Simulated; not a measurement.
# BCl: what a guessed cell relaxes into, part 2 of 2

Where does this trial cell of BCl go when cell and atoms are let free?

DFT PBE, scalar-relativistic, plane waves, PAW. Earlier steps stand in the parts before.

## (4) Final relaxation

The end of the coarse run is made exact in the group found at a tolerance of 0.06 Å and reduced to its primitive cell.

input.yaml reads:

```yaml
crystal:
  lattice:
    - [3.1544014683, 0.0, 0.0]
    - [-1.5772007341, 2.7317918053, 0.0]
    - [0.0, 0.0, 3.9302304377]
  atoms:
    - { symbol: B, position: [0.0, 0.0, 0.0] }
    - { symbol: Cl, position: [0.0, 0.0, 0.5] }
basis:
  ecutwfc: 420
kpoints:
  mp_grid: { grid: [24, 24, 14] }
hamiltonian:
  xc: pbe
scf:
  occupations: { method: gaussian, width: 0.1 }
output:
  forces: true
  stress: true
  eigenvalues: true
  write_density: true
  write_potential: true
  elf: true
  volumetric_format: npy
relax:
  adjacent_minimum: "off"
  f_tol: 0.01
  max_steps: 80
  cell: { stress_tol: 0.05 }
```

Started as:

```console
dft run input.yaml --threads 1 --pin off --max-ram 2560MiB --backend cpu --events-out ev --progress --plain --runs-dir out
```

Log:

```text
Warning: RAYON_NUM_THREADS=1 ignored (pool sized by the plan → 1); use --threads N
Engine: dft, x86_64-unknown-linux-gnu
Pseudopotentials: kind: paw
Pseudopotential: B, paw, valence charge 3, recommended cutoff 420 eV (normal), B.paw
Pseudopotential: Cl, paw, valence charge 7, recommended cutoff 420 eV (normal), Cl.paw
Functional definition: PBE
  parameter kappa = 0.804
  parameter beta = 0.06672455060314922
  exchange = pbe_x(kappa = kappa, mu = beta*pi^2/3)
  correlation = pbe_c(beta = beta)
Crystal: 2 atoms, lattice volume = 33.867 Å³
Basis set: ecut = 420 eV, 661 PW (Γ), exchange–correlation on 48×48×54 points (8 copies of the dense FFT grid, shifted against one another)
Bands: 9, of which v1, the nominal top of the filled ones, is band 5 counted from 1 (4 counted from 0)
Symmetry: 24 space group operations
Space group: P6/mmm (ITA 191), of the structure as read, at distance tolerance 3.2e-5 Å
k-points: 488 of 8064
Non-local potential: B, projectors of the file, l = 0: 2, l = 1: 2, l = 2: 1
Non-local potential: Cl, projectors of the file, l = 0: 2, l = 1: 2, l = 2: 2
PAW form: soft (Blöchl's): semilocal exchange-correlation on the pseudo side does not see the compensation charge
PAW one-centre angular grid: B, 110 points (default); XC on 64 Gauss nodes
PAW one-centre angular grid: Cl, 110 points (default); XC on 64 Gauss nodes
Initial density: superposition of atomic densities (neutral atoms: chi_scale 0, normalization atom), corrected by the library's trained network
Initial wavefunctions: pseudopotential atomic-orbital guess
Functional: x = pbe(κ = 0.804, μ = 0.2195149727645171), c = pbe(β = 0.06672455060314922)
SCF iter   1: F=—  HF=-1232.574716 eV  |F-HF|=—  |Δ(HF+E_count)|=         —  Δρ=6.14e-3  dr2=1.59e-2  ethr=1.77e-3  ⟨swp⟩=6.9  Hψ=33929  notcnv=0
preconditioner: auto → none  [metal: Δε(μ)=0.005 eV  Ē_g=12.216 eV  σ=0.100 eV  W_gap=0.03  n_scr=2 (ndim 8)  ℏωp=20.2 eV  f_vac=0.000  D(μ)=0.48/eV (n_scr^D=2)  sad-step TF]
SCF iter   2: F=—  HF=-1232.572571 eV  |F-HF|=—  |Δ(HF+E_count)|=   2.15e-3  Δρ=3.41e-3  dr2=5.26e-3  ethr=1.59e-4  ⟨swp⟩=1.1  Hψ=8419  notcnv=0
SCF iter   3: F=—  HF=-1232.572522 eV  |F-HF|=—  |Δ(HF+E_count)|=   4.89e-5  Δρ=1.30e-3  dr2=9.80e-4  ethr=5.26e-5  ⟨swp⟩=2.2  Hψ=6436  notcnv=0
SCF iter   4: F=—  HF=-1232.572267 eV  |F-HF|=—  |Δ(HF+E_count)|=   2.55e-4  Δρ=2.65e-4  dr2=2.39e-5  ethr=9.80e-6  ⟨swp⟩=2.4  Hψ=6204  notcnv=0
SCF iter   5: F=—  HF=-1232.572281 eV  |F-HF|=—  |Δ(HF+E_count)|=   1.42e-5  Δρ=6.96e-5  dr2=1.14e-6  ethr=2.39e-7  ⟨swp⟩=2.0  Hψ=6440  notcnv=0
SCF iter   6: F=-1232.572281 eV  HF=-1232.572281 eV  |F-HF|=2.73e-8  |Δ(HF+E_count)|=   7.35e-8  Δρ=1.38e-5  dr2=5.20e-8  ethr=1.00e-9  ⟨swp⟩=7.0  Hψ=28046  notcnv=0
SCF 1 converged in 6 iterations: F = -1232.572281 eV  dr2 = 5.20e-8
relax step   1: F+E_penalty+E_count = -1232.57228066 eV  Δ(F+E_penalty+E_count) = +0.000e0 eV  max|allowed force component| = 1.632e-30 eV/Å  Δτ_max = 0.0000 Å  P = -1.741 GPa  Ω = 33.867 Å³  (6 SCF iters, dr2 threshold 1.00e-7 eV, accepted)
Crystal: 2 atoms, lattice volume = 33.132 Å³
Basis set: ecut = 420 eV, 637 PW (Γ), exchange–correlation on 48×48×54 points (8 copies of the dense FFT grid, shifted against one another)
Initial density: handed on by an earlier stage of this run
Initial wavefunctions: those handed on with the density
iter 1 solved again at ethr=7.41e-6 eV; its pass at ethr=3.10e-3 eV (dr2=7.41e-4 eV) is discarded
SCF iter   1: F=—  HF=-1232.577581 eV  |F-HF|=—  |Δ(HF+E_count)|=         —  Δρ=8.66e-4  dr2=6.70e-4  ethr=7.41e-6  ⟨swp⟩=2.4  Hψ=37493  notcnv=0
preconditioner: auto → none  [metal: Δε(μ)=0.019 eV  Ē_g=12.281 eV  σ=0.100 eV  W_gap=0.11  n_scr=2 (ndim 8)  ℏωp=20.4 eV  f_vac=0.000  D(μ)=0.41/eV (n_scr^D=0)]
SCF iter   2: F=—  HF=-1232.577422 eV  |F-HF|=—  |Δ(HF+E_count)|=   1.59e-4  Δρ=5.67e-4  dr2=1.34e-4  ethr=6.70e-6  ⟨swp⟩=2.1  Hψ=6102  notcnv=0
SCF iter   3: F=—  HF=-1232.577388 eV  |F-HF|=—  |Δ(HF+E_count)|=   3.41e-5  Δρ=1.66e-4  dr2=9.88e-6  ethr=1.34e-6  ⟨swp⟩=2.6  Hψ=6247  notcnv=0
SCF iter   4: F=—  HF=-1232.577392 eV  |F-HF|=—  |Δ(HF+E_count)|=   3.46e-6  Δρ=3.85e-5  dr2=3.25e-7  ethr=9.88e-8  ⟨swp⟩=2.0  Hψ=6826  notcnv=0
SCF iter   5: F=-1232.577392 eV  HF=-1232.577392 eV  |F-HF|=3.58e-9  |Δ(HF+E_count)|=   3.51e-7  Δρ=4.12e-6  dr2=3.81e-9  ethr=2.00e-9  ⟨swp⟩=9.2  Hψ=32015  notcnv=0
SCF 2 converged in 5 iterations: F = -1232.577392 eV  dr2 = 3.81e-9
relax step   2: F+E_penalty+E_count = -1232.57739210 eV  Δ(F+E_penalty+E_count) = -5.111e-3 eV  max|allowed force component| = 3.287e-32 eV/Å  Δτ_max = 0.0000 Å  P = -1.224 GPa  Ω = 33.132 Å³  energy of the carried Pulay correction = +2.073e-4 eV  (5 SCF iters, dr2 threshold 2.00e-7 eV, accepted)
Crystal: 2 atoms, lattice volume = 32.238 Å³
Basis set: ecut = 420 eV, 613 PW (Γ), exchange–correlation on 48×48×54 points (8 copies of the dense FFT grid, shifted against one another)
iter 1 solved again at ethr=6.12e-5 eV; its pass at ethr=3.10e-3 eV (dr2=6.12e-3 eV) is discarded
SCF iter   1: F=—  HF=-1232.582425 eV  |F-HF|=—  |Δ(HF+E_count)|=         —  Δρ=3.02e-3  dr2=6.13e-3  ethr=6.12e-5  ⟨swp⟩=1.1  Hψ=38316  notcnv=0
preconditioner: auto → none  [metal: Δε(μ)=0.010 eV  Ē_g=12.481 eV  σ=0.100 eV  W_gap=0.06  n_scr=2 (ndim 8)  ℏωp=20.7 eV  f_vac=0.000  D(μ)=0.26/eV (n_scr^D=0)]
SCF iter   2: F=—  HF=-1232.580561 eV  |F-HF|=—  |Δ(HF+E_count)|=   1.86e-3  Δρ=1.46e-3  dr2=9.49e-4  ethr=6.12e-5  ⟨swp⟩=2.1  Hψ=6113  notcnv=0
SCF iter   3: F=—  HF=-1232.580298 eV  |F-HF|=—  |Δ(HF+E_count)|=   2.63e-4  Δρ=3.43e-4  dr2=4.08e-5  ethr=9.49e-6  ⟨swp⟩=2.5  Hψ=6333  notcnv=0
SCF iter   4: F=—  HF=-1232.580288 eV  |F-HF|=—  |Δ(HF+E_count)|=   1.02e-5  Δρ=8.71e-5  dr2=1.39e-6  ethr=4.08e-7  ⟨swp⟩=2.5  Hψ=6815  notcnv=0
SCF iter   5: F=-1232.580289 eV  HF=-1232.580289 eV  |F-HF|=1.94e-8  |Δ(HF+E_count)|=   9.46e-7  Δρ=9.60e-6  dr2=3.29e-8  ethr=2.00e-9  ⟨swp⟩=10.5  Hψ=34214  notcnv=0
SCF 3 converged in 5 iterations: F = -1232.580289 eV  dr2 = 3.29e-8
relax step   3: F+E_penalty+E_count = -1232.58028892 eV  Δ(F+E_penalty+E_count) = -2.897e-3 eV  max|allowed force component| = 1.637e-32 eV/Å  Δτ_max = 0.0000 Å  P = +0.689 GPa  Ω = 32.238 Å³  energy of the carried Pulay correction = +4.768e-4 eV  (5 SCF iters, dr2 threshold 2.00e-7 eV, accepted)
Crystal: 2 atoms, lattice volume = 32.427 Å³
iter 1 solved again at ethr=7.82e-6 eV; its pass at ethr=3.10e-3 eV (dr2=7.82e-4 eV) is discarded
SCF iter   1: F=—  HF=-1232.581977 eV  |F-HF|=—  |Δ(HF+E_count)|=         —  Δρ=1.24e-3  dr2=9.52e-4  ethr=7.82e-6  ⟨swp⟩=2.3  Hψ=37932  notcnv=0
preconditioner: auto → none  [metal: Δε(μ)=0.017 eV  Ē_g=12.447 eV  σ=0.100 eV  W_gap=0.09  n_scr=2 (ndim 8)  ℏωp=20.6 eV  f_vac=0.000  D(μ)=0.28/eV (n_scr^D=0)]
SCF iter   2: F=—  HF=-1232.581686 eV  |F-HF|=—  |Δ(HF+E_count)|=   2.91e-4  Δρ=5.68e-4  dr2=1.49e-4  ethr=7.82e-6  ⟨swp⟩=2.0  Hψ=6265  notcnv=0
SCF iter   3: F=—  HF=-1232.581639 eV  |F-HF|=—  |Δ(HF+E_count)|=   4.69e-5  Δρ=1.38e-4  dr2=5.85e-6  ethr=1.49e-6  ⟨swp⟩=2.5  Hψ=6214  notcnv=0
SCF iter   4: F=-1232.581638 eV  HF=-1232.581638 eV  |F-HF|=5.61e-8  |Δ(HF+E_count)|=   1.67e-6  Δρ=3.15e-5  dr2=1.35e-7  ethr=2.00e-9  ⟨swp⟩=7.7  Hψ=32491  notcnv=0
SCF 4 converged in 4 iterations: F = -1232.581638 eV  dr2 = 1.35e-7
relax step   4: F+E_penalty+E_count = -1232.58163758 eV  Δ(F+E_penalty+E_count) = -1.349e-3 eV  max|allowed force component| = 4.276e-32 eV/Å  Δτ_max = 0.0000 Å  P = -0.055 GPa  Ω = 32.427 Å³  energy of the carried Pulay correction = +4.160e-4 eV  (4 SCF iters, dr2 threshold 2.00e-7 eV, accepted)
Crystal: 2 atoms, lattice volume = 32.416 Å³
iter 1 solved again at ethr=4.74e-8 eV; its pass at ethr=3.10e-3 eV (dr2=4.74e-6 eV) is discarded
SCF iter   1: F=—  HF=-1232.581660 eV  |F-HF|=—  |Δ(HF+E_count)|=         —  Δρ=9.72e-5  dr2=5.82e-6  ethr=4.74e-8  ⟨swp⟩=2.1  Hψ=36583  notcnv=0
preconditioner: auto → none  [metal: Δε(μ)=0.015 eV  Ē_g=12.441 eV  σ=0.100 eV  W_gap=0.09  n_scr=2 (ndim 8)  ℏωp=20.6 eV  f_vac=0.000  D(μ)=0.28/eV (n_scr^D=0)]
SCF iter   2: F=—  HF=-1232.581654 eV  |F-HF|=—  |Δ(HF+E_count)|=   6.52e-6  Δρ=4.16e-5  dr2=8.73e-7  ethr=4.74e-8  ⟨swp⟩=2.0  Hψ=6275  notcnv=0
SCF iter   3: F=-1232.581653 eV  HF=-1232.581654 eV  |F-HF|=1.79e-8  |Δ(HF+E_count)|=   2.62e-7  Δρ=9.30e-6  dr2=3.21e-8  ethr=1.11e-9  ⟨swp⟩=6.5  Hψ=25928  notcnv=0
SCF 5 converged in 3 iterations: F = -1232.581653 eV  dr2 = 3.21e-8
relax step   5: F+E_penalty+E_count = -1232.58165350 eV  Δ(F+E_penalty+E_count) = -1.592e-5 eV  max|allowed force component| = 1.397e-31 eV/Å  Δτ_max = 0.0000 Å  P = +0.001 GPa  Ω = 32.416 Å³  energy of the carried Pulay correction = +4.199e-4 eV  (3 SCF iters, dr2 threshold 1.11e-7 eV, accepted)
Initial wavefunctions: pseudopotential atomic-orbital guess (no wavefunctions were taken with the density)
iter 1 solved again at ethr=2.44e-6 eV; its pass at ethr=3.10e-3 eV (dr2=2.44e-4 eV) is discarded
SCF iter   1: F=—  HF=-1232.581287 eV  |F-HF|=—  |Δ(HF+E_count)|=         —  Δρ=3.87e-5  dr2=6.16e-8  ethr=2.44e-6  ⟨swp⟩=2.4  Hψ=44277  notcnv=0
eigensolver tolerance schedule: the retry pair's looser diagonalisation over-reported the residual by 3960.97 of it (diagonalisation noise at an unbounded share of the residual, at the tolerance the schedule requests for it); recorded, not acted on — ethr = c·dr2/N_el stays at c = 1.0e-1
preconditioner: auto → none  [metal: Δε(μ)=0.015 eV  Ē_g=12.442 eV  σ=0.100 eV  W_gap=0.08  n_scr=2 (ndim 8)  ℏωp=20.6 eV  f_vac=0.000  D(μ)=0.28/eV (n_scr^D=0)]
SCF iter   2: F=—  HF=-1232.581283 eV  |F-HF|=—  |Δ(HF+E_count)|=   4.41e-6  Δρ=2.03e-5  dr2=2.30e-8  ethr=6.16e-10  ⟨swp⟩=2.8  Hψ=7762  notcnv=0
SCF iter   3: F=—  HF=-1232.581283 eV  |F-HF|=—  |Δ(HF+E_count)|=   1.65e-7  Δρ=6.30e-6  dr2=1.12e-8  ethr=2.30e-10  ⟨swp⟩=2.1  Hψ=6554  notcnv=0
SCF iter   4: F=—  HF=-1232.581283 eV  |F-HF|=—  |Δ(HF+E_count)|=   7.67e-9  Δρ=7.03e-7  dr2=2.43e-10  ethr=1.12e-10  ⟨swp⟩=2.5  Hψ=6351  notcnv=0
SCF iter   5: F=—  HF=-1232.581283 eV  |F-HF|=—  |Δ(HF+E_count)|=  2.23e-11  Δρ=2.84e-7  dr2=2.31e-11  ethr=2.43e-12  ⟨swp⟩=2.2  Hψ=6472  notcnv=0
SCF iter   6: F=-1232.581283 eV  HF=-1232.581283 eV  |F-HF|=1.82e-12  |Δ(HF+E_count)|=  8.87e-12  Δρ=7.73e-8  dr2=2.62e-12  ethr=1.00e-12  ⟨swp⟩=5.5  Hψ=16173  notcnv=0
SCF 6 converged in 6 iterations: F = -1232.581283 eV  dr2 = 2.62e-12
relax step   6: F+E_penalty+E_count = -1232.58128300 eV  Δ(F+E_penalty+E_count) = +3.705e-4 eV  max|allowed force component| = 1.695e-32 eV/Å  Δτ_max = 0.0000 Å  P = -0.009 GPa  Ω = 32.416 Å³  stress off target by 1.27e-2 GPa  SCF on the basis re-selected at this cell (its energy is not comparable with the rows above)  (6 SCF iters)
basis re-selected at this cell: Δ(F+E_penalty+E_count) = +3.705e-4 eV, ΔP = -0.010 GPa vs the last step (what re-selecting the basis moved, of the pressure what is left beyond the Pulay correction that the steps carried, after the strain that the cell walked since its last selection, with what the two solves' SCF thresholds leave and, on support functions, any second-order correction that the steps lacked; it is no measure of the basis error at this ecutwfc). This SCF's stress stands 1.27e-2 GPa from its target on what of the cell is left free (relax.cell.stress_tol is 5.00e-2 GPa) and its largest allowed force component is 1.69e-32 eV/Å (relax.f_tol is 1.00e-2 eV/Å): within both
SCF converged after 6 iterations
Free energy (F): -1232.581283 eV
Harris-Foulkes:  -1232.581283 eV  (|F-HF|=1.82e-12)
Internal energy: -1232.579885 eV  (E = F + TS)
E sigma→0 (E₀):  -1232.580584 eV
Entropy (-TS):   -0.001398 eV (-0.699 meV/atom)
Fermi energy:    5.577843 eV
--- Per-component energies (eV) ---
  E_band       = -17.977799
  E_kinetic    = 199.626103
  E_local      = -251.064785  (includes V_loc(G=0)·N_el)
  E_nonlocal   = 42.873330
  E_hartree    = 72.629561
  E_xc         = -135.808160
  E_vxc        = -155.716525  (∫ρ·V_xc dr)
  E_paw        = -737.271695  (= ΣΔE_a)
  E_vpaw       = 1.044859  (= ΣTr[D̂ρ^β])
  E_aug_tail   = 0.000092  (compensation charges beyond the density's cutoff)
  E_ewald      = -423.564331
  E_smearing   = -0.001398  (= −TS)
  E_closure    = 0.000000  (closes the sum)
  Σ components = -1232.581283   (vs F -1232.581283, Δ=0.00e0)
--- Forces (eV/Å), atoms counted from 1 ---
  atom   1  B     -0.00000000    -0.00000000     0.00000000
  atom   2  Cl     0.00000000     0.00000000     0.00000000
  max |Σ_I F_I| component: 3.18e-32 eV/Å
--- Stress (GPa, compression-positive) ---
       -0.007833      -0.000000      -0.000000
       -0.000000      -0.007833      -0.000000
       -0.000000      -0.000000      -0.012681
  P = ⅓ Tr σ = -0.0094 GPa (-0.094 kbar)
--- Band table (eV; the first three rows and the last of 488) ---
  k-point 0: bands = ["-12.5371", "-2.9032", "0.7606", "2.9277", "2.9277", "10.8728", "10.8728", "11.6441", "16.3179"]
  k-point 1: bands = ["-12.5251", "-3.0997", "1.0523", "2.9483", "2.9483", "10.7518", "10.7518", "11.6230", "16.3483"]
  k-point 2: bands = ["-12.4907", "-3.5512", "1.7906", "3.0073", "3.0073", "10.4329", "10.4329", "11.5456", "16.4367"]
  k-point 487: bands = ["-11.1262", "-3.4457", "0.3786", "0.3786", "4.6089", "4.6089", "9.1293", "10.2693", "17.1250"]
--- Relaxed structure (5 steps of the walk, 5 accepted, 1 SCFs on fresh bases) ---
  F+E_penalty+E_count = -1232.58128300 eV   max|allowed force component| = 1.695e-32 eV/Å   (the final SCF, on the basis selected at the relaxed cell)
  cell:  # Å, volume = 32.4158 Å³
    - [3.1096625305940377, -2.8458084839635048e-11, 4.087944383988527e-34]
    - [-1.5548312652723735, 2.69304674870527, -3.128072076603265e-34]
    - [5.093379396040997e-34, -1.5596951260604014e-34, 3.8707891055537256]
  atoms:
    - { symbol: B, position: [2.3536103084964187e-34, -5.307052665051073e-38, 4.118046071574423e-84] }
    - { symbol: Cl, position: [-2.3536103084964187e-34, 5.307052665051582e-38, 0.49999999999999994] }
```

It took 51 s on 1 thread of Intel Xeon at 2.70GHz, shared host; peak memory 0.49 GiB.

Relaxation path:

| step | energy from step 1 (eV/cell) | largest force component (eV/Å) | pressure (GPa) | volume (Å³) |
| --- | --- | --- | --- | --- |
| 1 | 0.0000 | 0.0000 | -1.74 | 33.87 |
| 2 | -0.0051 | 0.0000 | -1.22 | 33.13 |
| 3 | -0.0080 | 0.0000 | 0.69 | 32.24 |
| 4 | -0.0094 | 0.0000 | -0.05 | 32.43 |
| 5 | -0.0094 | 0.0000 | 0.00 | 32.42 |
| 6 | -0.0090 | 0.0000 | -0.01 | 32.42 |

Step 1 is the start. Step 6 repeats the geometry before it on a plane-wave basis chosen anew for that cell, so its energy need not be comparable with the rows above.

|  | before | after | change |
| --- | --- | --- | --- |
| a (Å) | 3.154 | 3.110 | -1.4 % |
| b (Å) | 3.154 | 3.110 | -1.4 % |
| c (Å) | 3.930 | 3.871 | -1.5 % |
| volume (Å³/atom) | 16.93 | 16.21 | -4.3 % |
| shortest distance (Å) | 1.965 | 1.935 | -1.5 % |
| space group (0.01 Å) | P6/mmm | P6/mmm | same |

Forces and stress were held to the start's 24 operations: a distortion of lower symmetry was not tested.

Density in a lattice plane of the grid's cell (edges 3.11 and 3.87 Å, at 0.000 of the third edge), which holds B and Cl.

Ten even steps from ' ' (-0.24 e/Å³) to '@' (1.72 e/Å³):
```
----------::::::..........::::::--------
======----::::..............::::----====
++====----::::..............::::----====
++====----::::..............::::----====
++++====--::::..............::::--====++
####**++==--::::..........::::--==++**##
@@@@%%##++==--::..........::--==++##%%@@
%%%%@@@@##++--::::......::::--++##@@@@%%
::++%%@@@@**==--::......::--==**@@@@%%++
  ::##@@@@##==--::......::--==##@@@@##::
::++%%@@@@**==--::......::--==**@@@@%%++
%%%%@@@@##++--::::......::::--++##@@@@%%
@@@@%%##++==--::..........::--==++##%%@@
####**++==--::::..........::::--==++**##
++++====--::::..............::::--====++
++====----::::..............::::----====
++====----::::..............::::----====
======----::::..............::::----====
----------::::::..........::::::--------
::::------::::::..........::::::------::
```
Columns run along the first of these edges and rows up along the second, over one cell in 20 and 20 even steps from the bottom left corner. Atoms in the plane (fractional): B at (0.00, 0.00), Cl at (1.00, 0.50).

ELF in the same plane.

Values, 12 rows by 10 columns:
```
0.28 0.45 0.68 0.64 0.38 0.21 0.38 0.64 0.68 0.45
0.75 0.72 0.61 0.41 0.19 0.09 0.19 0.41 0.61 0.72
0.75 0.70 0.55 0.31 0.11 0.04 0.11 0.31 0.55 0.70
0.75 0.77 0.76 0.59 0.21 0.04 0.21 0.59 0.76 0.77
0.49 0.71 0.86 0.81 0.38 0.05 0.38 0.81 0.86 0.71
0.21 0.61 0.89 0.87 0.46 0.05 0.46 0.87 0.89 0.61
0.49 0.71 0.86 0.81 0.38 0.05 0.38 0.81 0.86 0.71
0.75 0.77 0.76 0.59 0.21 0.04 0.21 0.59 0.76 0.77
0.75 0.70 0.55 0.31 0.11 0.04 0.11 0.31 0.55 0.70
0.75 0.72 0.61 0.41 0.19 0.09 0.19 0.41 0.61 0.72
0.28 0.45 0.68 0.64 0.38 0.21 0.38 0.64 0.68 0.45
0.02 0.15 0.63 0.73 0.49 0.28 0.49 0.73 0.63 0.15
```
Columns run along the first of these edges and rows up along the second, over one cell in 10 and 12 even steps from the bottom left corner. Atoms in the plane (fractional): B at (0.00, 0.00), Cl at (1.00, 0.50).

Both are smooth fields of the valence electrons: close to the nuclei they are not physical.

Maxima of ELF outside the ion cores: 0.90 beside Cl, off the lines to its neighbours, 0.7 Å from Cl; 0.76 on the B–Cl line, 0.8 Å from B; 0.76 beside B, off the lines to its neighbours, 0.8 Å from B.

## (5) The same system, input altered

input.yaml reads:

```yaml
crystal:
  lattice:
    - [3.1096625306, 0.0, 0.0]
    - [-1.5548312653, 2.6930467487, 0.0]
    - [0.0, 0.0, 3.8707891056]
  atoms:
    - { symbol: B, position: [0.0, 0.0, 0.0] }
    - { symbol: Cl, position: [0.0, 0.0, 0.5] }
basis:
  ecutwfc: 420
kpoints:
  mp_grid: { grid: [24, 24, 14] }
hamiltonian:
  xc: pbe
scf:
  occupations: { method: fermi_dirac, width: 1.0 }
  max_iter: 80
output:
  forces: true
  eigenvalues: true
  stress: true
```

Started as:

```console
dft run input.yaml --threads 1 --pin off --max-ram 2560MiB --backend cpu --events-out ev --progress --plain --runs-dir out
```

Log, shortened:

```text
Warning: RAYON_NUM_THREADS=1 ignored (pool sized by the plan → 1); use --threads N
band count auto-derived: 13 (N_el = 10.0; filled up to band 5; 9 by the electrons, moments and atoms)
[...]
[... 4 set-up lines as earlier in the session ...]
[...]
Crystal: 2 atoms, lattice volume = 32.416 Å³
Basis set: ecut = 420 eV, 613 PW (Γ), exchange–correlation on 48×48×54 points (8 copies of the dense FFT grid, shifted against one another)
Bands: 13, of which v1, the nominal top of the filled ones, is band 5 counted from 1 (4 counted from 0)
[... 2 set-up lines as earlier in the session ...]
k-points: 488 of 8064
[...]
SCF iter   1: F=—  HF=-1233.710819 eV  |F-HF|=—  |Δ(HF+E_count)|=         —  Δρ=6.25e-3  dr2=2.20e-2  ethr=1.77e-3  ⟨swp⟩=7.2  Hψ=39852  notcnv=0
[...]
SCF iter   6: F=-1233.706769 eV  HF=-1233.706769 eV  |F-HF|=1.04e-10  |Δ(HF+E_count)|=   3.25e-9  Δρ=2.17e-6  dr2=1.15e-9  ethr=3.88e-10  ⟨swp⟩=2.6  Hψ=25498  notcnv=0
[...]
SCF converged after 6 iterations
Free energy (F): -1233.706769 eV
[...]
E sigma→0 (E₀):  -1232.441350 eV
Entropy (-TS):   -2.530838 eV (-1265.419 meV/atom)
Fermi energy:    5.558734 eV
[...]
--- Forces (eV/Å), atoms counted from 1 ---
  atom   1  B     -0.00000000     0.00000000     0.00000000
  atom   2  Cl     0.00000000     0.00000000     0.00000000
[...]
--- Stress (GPa, compression-positive) ---
        3.084416       0.000000       0.000000
        0.000000       3.084416      -0.000000
        0.000000      -0.000000       7.162195
  P = ⅓ Tr σ = 4.4437 GPa (44.437 kbar)
--- Band table (eV; the first three rows and the last of 488) ---
  k-point 0: bands = ["-12.6124", "-2.8989", "0.8664", "2.8448", "2.8448", "11.0318", "11.0318", "11.6188", "16.2539", "16.2539", "17.8192", "18.5596", "18.5596"]
[...]
```

Run time: 8.9 s. Hardware: 1 thread of Intel Xeon at 2.70GHz, shared host; peak memory 0.47 GiB.

## (6) Can this result be trusted?

This run ends as converged. That alone doesn't make the input a sound one.

In the input, scf.occupations.method is fermi_dirac; scf.occupations.width is 1.0. A smearing of this width stands for electrons at many thousands of kelvin; it empties bonding states and fills antibonding ones. A Fermi-Dirac width of 1 eV is an electron temperature of 11600 K.

To undo it: set scf.occupations.method to gaussian and scf.occupations.width to 0.1.

| run | ending | energy change | pressure (GPa) | gap (eV) | force (eV/Å) | cycles | time |
| --- | --- | --- | --- | --- | --- | --- | --- |
| step 4 | converged | 0 | 0.0 | 0.00 | 0.00 | - | 51 s |
| altered | converged | +69.6 meV/atom (σ→0) | 4.4 | 0.00 | 0.00 | 6 | 8.9 s |

Changing the smearing moves the energy by +69.6 meV/atom (σ→0 values), and the pressure goes from 0.0 to 4.4 GPa.

## (7) Summary of results

What follows sums up all 2 parts. Changes of volume or cell count from the first structure of part 1.

| quantity | value |
| --- | --- |
| symmetry at the end (tolerance 0.05 Å) | space group P6/mmm (No. 191) |
| conventional cell | a = 3.110 Å, b = 3.110 Å, c = 3.871 Å, α = 90.00°, β = 90.00°, γ = 120.00° |
| volume | 16.21 Å³/atom |
| energy over the elements (uncorrected; H, N, O, F and Cl as molecules) | +1.39 eV/atom |
| gap on the mesh | none (metal) |

In words: The space group P6/mmm (No. 191) is kept, and the volume per atom shrinks by 19.5 % from the first guess. The formation energy is positive, so the separate elements lie lower. No finished test with a distortion of lower symmetry is shown, so the end may be a saddle point. Spin polarisation is off in the runs that give these values; a magnetic solution could lie lower.
